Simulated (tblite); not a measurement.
# CH4OZn (ZnMe(OH)) at IPEA1-xTB

Aim: the energy change on altering one bond length of CH4OZn (ZnMe(OH)) at IPEA1-xTB, from 2 runs. 

The results are computed with tblite 0.8.0.

18 further runs of the same task are left out: 18 set aside as unsound or not needed.

## Step 1: Starting point

CH4OZn has 7 atoms, charge 0, and is taken as a singlet. SMILES: `[CH3][Zn][OH]`. The shape comes from GFN2-xTB, which is rough for such elements, and wasn't checked as a minimum.

Bond lengths: Zn1–C2 1.990 Å, Zn1–O6 1.723 Å, C2–H3 1.082 Å, C2–H4 1.083 Å, C2–H5 1.084 Å, O6–H7 0.952 Å. Angles: C2–Zn1–O6 151.4°, Zn1–C2–H3 112.9°, Zn1–C2–H4 111.0°, Zn1–C2–H5 108.5°, Zn1–O6–H7 136.6°, H3–C2–H4 107.9°, H3–C2–H5 108.2°, H4–C2–H5 108.2°.

## Step 2: Energy and forces at IPEA1-xTB

File xtb_job.py:

```python
import json
import numpy as np
from tblite.interface import Calculator
from tblite.interface import symbols_to_numbers

geometry = """
Zn     0.283380    -0.238160    -0.672190
C     -0.040640     0.078010     1.266130
H      0.872690     0.107880     1.845530
H     -0.675700    -0.693210     1.684430
H     -0.545280     1.031200     1.379270
O     -0.118900    -0.001530    -2.330970
H      0.224470    -0.284180    -3.172190
"""
lines = [l.split() for l in geometry.strip().splitlines()]
symbols = [l[0] for l in lines]
numbers = np.array(symbols_to_numbers(symbols))
positions = np.array([l[1:4] for l in lines], float) / 0.5291772

calc = Calculator("IPEA1-xTB", numbers, positions, charge=0, uhf=0)
calc.set("accuracy", 0.1)
calc.add("spin-polarization", 1.0)
result = calc.singlepoint()

print(f"E(total): {result.get('energy'):.8f} Eh")
eps = np.atleast_2d(result.get("orbital-energies")) * 27.211386
occ = np.atleast_2d(result.get("orbital-occupations"))
filled = occ.sum(axis=0) if eps.shape[0] == 1 else occ[0]
homo = np.nonzero(filled > 0.5)[0].max()
print("  MO   occupation   energy/eV")
for i in range(max(0, homo - 4), min(eps.shape[1], homo + 5)):
    print(f"{i + 1:4d} {filled[i]:10.4f} {eps[0, i]:12.4f}")
mu = result.get("dipole") * 2.541746
print(f"dipole: {np.linalg.norm(mu):.4f} D, components " + " ".join(f"{c:.4f}" for c in mu))
q = result.get("charges")
g = result.get("gradient")
print("atom     charge      dE/dx        dE/dy        dE/dz   (Eh/bohr)")
for i, s in enumerate(symbols):
    print(f"{s:<2}{i + 1:<3} {q[i]:9.4f} {g[i, 0]:12.7f} {g[i, 1]:12.7f} {g[i, 2]:12.7f}")
print(f"gradient norm {np.linalg.norm(g):.6f} Eh/bohr")
out = {k: np.asarray(result.get(k)).tolist() for k in ("energy", "gradient", "charges", "dipole", "orbital-energies", "orbital-occupations")}
out.update(symbols=symbols, positions=(positions * 0.529177210903).tolist())
json.dump(out, open("results.json", "w"))
```

The run is started by

```
python xtb_job.py
```

Output:

```text
------------------------------------------------------------
  cycle        total energy    energy error   density error
------------------------------------------------------------
      1     -9.605928887124  -9.7255764E+00   4.4863417E-01
      2     -9.872034700637  -2.6610581E-01   2.2985758E-01
      3     -9.918227971149  -4.6193271E-02   1.9851297E-01
      4     -10.03552809122  -1.1730012E-01   2.4758925E-02
      5     -10.03861407814  -3.0859869E-03   1.7662197E-02
      6     -10.04033455362  -1.7204755E-03   5.4272574E-03
      7     -10.04065089285  -3.1633922E-04   1.2583015E-03
      8     -10.04064588188   5.0109699E-06   1.0802511E-03
      9     -10.04065400385  -8.1219774E-06   9.7583686E-05
     10     -10.04065409184  -8.7989452E-08   9.0765404E-06
     11     -10.04065409195  -1.0784262E-10   7.6963272E-06
     12     -10.04065409239  -4.3965720E-10   1.7858250E-07
------------------------------------------------------------

 total:                                   0.004 sec
E(total): -10.04065409 Eh
  MO   occupation   energy/eV
   4     1.0000     -14.4077
   5     1.0000     -14.3987
   6     1.0000     -12.9194
   7     1.0000     -12.3832
   8     1.0000     -11.8311
   9     0.0000      -7.2119
  10     0.0000      -5.6823
  11     0.0000      -4.7932
  12     0.0000      -4.6474
dipole: 1.8033 D, components 1.4375 -1.0495 0.2902
atom     charge      dE/dx        dE/dy        dE/dz   (Eh/bohr)
Zn1      0.2812    0.0030634   -0.0014951    0.0206871
C 2     -0.1245    0.0012955   -0.0010745   -0.0071238
H 3      0.0270   -0.0042147   -0.0003460   -0.0033752
H 4      0.0295    0.0029467    0.0033180   -0.0025549
H 5      0.0329    0.0020798   -0.0039795   -0.0012605
O 6     -0.4450   -0.0098046    0.0067912   -0.0104844
H 7      0.1990    0.0046339   -0.0032142    0.0041117
gradient norm 0.029518 Eh/bohr
```

It took 0.16 s on 1 thread of Intel Xeon at 2.70GHz, shared host.

## Step 3: The distorted shape at the same level

File job.py:

```python
# IPEA1-xTB energy and gradient
import json
import numpy as np
from tblite.interface import Calculator
from tblite.interface import symbols_to_numbers

geometry = """
Zn     0.180374    -0.153369    -0.419836
C     -0.143646     0.162801     1.518484
H      0.769684     0.192671     2.097884
H     -0.778706    -0.608419     1.936784
H     -0.648286     1.115991     1.631624
O     -0.221906     0.083261    -2.078616
H      0.224470    -0.284180    -3.172190
"""
lines = [l.split() for l in geometry.strip().splitlines()]
symbols = [l[0] for l in lines]
numbers = np.array(symbols_to_numbers(symbols))
positions = np.array([l[1:4] for l in lines], float) / 0.5291772

calculator = Calculator("IPEA1-xTB", numbers, positions, charge=0, uhf=0)
calculator.set("verbosity", 0)
calculator.set("accuracy", 0.1)
calculator.add("spin-polarization", 1.0)
result = calculator.singlepoint()

print(f"E(total): {result.get('energy') * 27.211386:.8f} eV")
eps = np.atleast_2d(result.get("orbital-energies")) * 27.211386
occ = np.atleast_2d(result.get("orbital-occupations"))
filled = occ.sum(axis=0) if eps.shape[0] == 1 else occ[0]
homo = np.nonzero(filled > 0.5)[0].max()
print(f"HOMO {eps[0, homo]:.4f} eV")
if homo + 1 < eps.shape[1]:
    print(f"LUMO {eps[0, homo + 1]:.4f} eV, gap {eps[0, homo + 1] - eps[0, homo]:.4f} eV")
mu = result.get("dipole") * 2.541746
print(f"Dipole moment: {np.linalg.norm(mu):.4f} D, components " + " ".join(f"{c:.4f}" for c in mu))
q = result.get("charges")
g = result.get("gradient")
print("atom     charge      dE/dx        dE/dy        dE/dz   (Eh/bohr)")
for i, s in enumerate(symbols):
    print(f"{s:<2}{i + 1:<3} {q[i]:9.4f} {g[i, 0]:12.7f} {g[i, 1]:12.7f} {g[i, 2]:12.7f}")
print(f"gradient norm {np.linalg.norm(g):.6f} Eh/bohr")
out = {k: np.asarray(result.get(k)).tolist() for k in ("energy", "gradient", "charges", "dipole", "orbital-energies", "orbital-occupations")}
out.update(symbols=symbols, positions=(positions * 0.529177210903).tolist())
json.dump(out, open("results.json", "w"))
```

The run is started by

```
python job.py
```

Output:

```text
E(total): -271.72448384 eV
HOMO -11.7913 eV
LUMO -7.2101 eV, gap 4.5812 eV
Dipole moment: 1.8364 D, components 1.4263 -1.0323 0.5218
atom     charge      dE/dx        dE/dy        dE/dz   (Eh/bohr)
Zn1      0.2797    0.0020715   -0.0007341    0.0219367
C 2     -0.1227    0.0020346   -0.0015783   -0.0078060
H 3      0.0274   -0.0045034   -0.0002178   -0.0025598
H 4      0.0297    0.0028625    0.0033914   -0.0020327
H 5      0.0329    0.0019945   -0.0038418   -0.0011541
O 6     -0.4274   -0.0652354    0.0526866    0.1325754
H 7      0.1804    0.0607755   -0.0497060   -0.1409595
gradient norm 0.226420 Eh/bohr
```

Wall time 0.23 s (1 thread of Intel Xeon at 2.70GHz, shared host).

## Step 4: Outcome

Level: IPEA1-xTB.

| quantity | value |
| --- | --- |
| first shape: total energy | -10.04065 Eh |
| first shape: dipole moment | 1.80 D |
| first shape: HOMO energy | -11.83 eV |
| first shape: LUMO energy | -7.21 eV |
| first shape: HOMO–LUMO gap | 4.62 eV |
| first shape: largest force on an atom | 1.078 eV/Å |
| distorted shape: total energy | -9.98569 Eh |
| distorted shape: dipole moment | 1.84 D |
| distorted shape: HOMO energy | -11.79 eV |
| distorted shape: LUMO energy | -7.21 eV |
| distorted shape: HOMO–LUMO gap | 4.58 eV |
| distorted shape: largest force on an atom | 8.297 eV/Å |
| energy change with the O6–H7 bond stretched from 0.952 to 1.237 Å | 1.496 eV |

With the O6–H7 bond stretched from 0.952 to 1.237 Å the energy rises by 1.50 eV (34 kcal/mol). The first shape isn't relaxed at this level, so the change isn't measured from a minimum. The largest force (first shape) is 1.08 eV/Å: the shape isn't a stationary point for this species at this level. Mulliken charges (distorted shape) run from -0.43 on O6 to +0.28 on Zn1.
